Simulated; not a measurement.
This script drives the program, Python API.

Script `bde_c2h5alsn.py`:
```python
'''Cost of removing each kind of hydrogen from C2H5AlSn, fragments frozen.'''

import dft as az

BASIS_SET = 'def2-SVP'
FUNCTIONAL = 'r2scan0'


def energy(molecule, charge=0, unpaired=0):
    calc = (
        molecule.calculation()
        .basis(gaussian=BASIS_SET)
        .functional(FUNCTIONAL)
    )
    if charge:
        calc = calc.charge(charge)
    if unpaired:
        calc = calc.spin('collinear', total=unpaired)
    report = calc.run(threads=1, backend='cpu').report
    if report['published_state_doubts']:
        print('  doubts:', report['published_state_doubts'])
    return report['free_energy_ev']

GEOMETRY = '''
Sn   -0.25960    1.19810   -1.16010
C     0.02970   -0.36390    0.16790
C     0.20860   -1.77130    0.32690
Al    0.40330   -0.82960    1.89430
H    -1.24160    0.66290   -2.55380
H    -1.18890    2.52580   -0.34630
H     1.25530    1.86880   -1.72880
H     0.35600   -2.73400   -0.12720
H     0.52570   -0.60320    3.51000
'''

def without(molecule, index):
    rest = az.Crystal.molecule()
    for i, site in enumerate(molecule.cartesian_sites):
        if i != index:
            rest = rest.atom(site.symbol, site.position_ang)
    return rest

mol = az.Crystal.molecule()
for line in GEOMETRY.strip().splitlines():
    symbol, *xyz = line.split()
    mol = mol.atom(symbol, [float(v) for v in xyz])

whole = energy(mol, 0)
hydrogen = energy(az.Crystal.molecule().atom('H', (0, 0, 0)), 0, 1)
print(f'E(molecule) = {whole:.5f} eV, E(H) = {hydrogen:.5f} eV')
for index in [6, 7, 8]:
    radical = energy(without(mol, index), 0, 1)
    print(f'H{index}: homolysis {96.485332 * (radical + hydrogen - whole):.1f} kJ/mol')
    anion = energy(without(mol, index), -1)
    print(f'H{index}: loss of a proton {96.485332 * (anion - whole):.1f} kJ/mol')
```

It is started by `python bde_c2h5alsn.py`. How long does it take on 1 thread of Arm Neoverse V2 (shared host), and how much memory does it need?

It took about 63 s, with a peak of 0.38 GiB, for 8 runs of the engine.

Running `python bde_c2h5alsn.py` prints:
```text
E(molecule) = -14575.11843 eV, E(H) = -13.58464 eV
H6: homolysis 303.7 kJ/mol
H6: loss of a proton 1486.5 kJ/mol
H7: homolysis 382.0 kJ/mol
H7: loss of a proton 1640.0 kJ/mol
H8: homolysis 334.8 kJ/mol
H8: loss of a proton 1495.0 kJ/mol
```

Total energies depend on the basis set; only differences at equal settings carry meaning. The geometry is a force-field or estimated start, not a minimum of this method, and the basis set is short of its limit. All parts are taken at fixed geometry, without zero-point energy. def2 sets replace the cores of elements past krypton by effective core potentials. The spin-orbit lowering of heavy atoms is left out. Anions want diffuse functions, which this basis lacks.

(Lines on the test bed's own set-up are left out of the output.)
